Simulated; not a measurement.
This script drives the program, Python API.

Contents of `c2h7bfga.xyz`:
```text
12

B    -1.76370    0.60270   -0.05880
C    -0.64950    0.56320   -1.14140
Ga    1.11170   -0.06570   -0.30160
C     1.47170   -0.95560    1.02160
F     1.84650    1.07380   -0.47070
H    -1.56740    0.97990    1.03910
H    -2.91010    0.53900   -0.41040
H    -0.77930    1.33800   -1.94180
H    -0.62200   -0.43080   -1.54840
H     2.32530   -1.37790    1.49980
H     0.73540   -0.55910    1.84630
H     0.87830   -1.76280    0.50030
```

`c2h7bfga.py`:
```python
"""Vertical ionisation energy of C2H7BFGa."""

import logging
import sys

import dft as az

logging.basicConfig(stream=sys.stdout, format="%(levelname)s:%(name)s:%(message)s")
logger = logging.getLogger("run")
logger.setLevel(logging.INFO)


def energy_of(molecule, charge=0, unpaired=0):
    calc = (
        molecule.calculation()
        .basis(gaussian="def2-SVPD")
        .functional("r2scan0")
    )
    if charge:
        calc = calc.charge(charge)
    if unpaired:
        calc = calc.spin("collinear", total=unpaired)
    return calc.run().report["free_energy_ev"]

geometry = az.Crystal.molecule_from_extxyz("c2h7bfga.xyz")

# delta-SCF style differences, no relaxation
parent = energy_of(geometry, 0, 0)
cation = energy_of(geometry, 1, 1)
logger.info(f"E(N)   = {parent:.5f} eV")
logger.info(f"E(N-1) = {cation:.5f} eV  (1 unpaired)")
logger.info(f"vertical ionisation energy {cation - parent:.3f} eV")
```

It is started by `python c2h7bfga.py`. Estimate its wall time and peak memory on 1 thread of Arm Neoverse V1 (shared host).

It took about 71 s, with a peak of 0.75 GiB, for 2 runs of the engine.

Output of `python c2h7bfga.py`:
```text
INFO:run:E(N)   = -57936.90450 eV
INFO:run:E(N-1) = -57928.53583 eV  (1 unpaired)
INFO:run:vertical ionisation energy 8.369 eV
```

At this unrelaxed geometry removing an electron costs 8.37 eV.

The settings weren't tested for convergence. The geometry is a force-field or estimated start, not a minimum of this method, and the basis set is short of its limit. All parts are taken at fixed geometry, without zero-point energy. At an unrelaxed start these energies can be a whole eV from those at the minimum, and a small affinity can change sign.
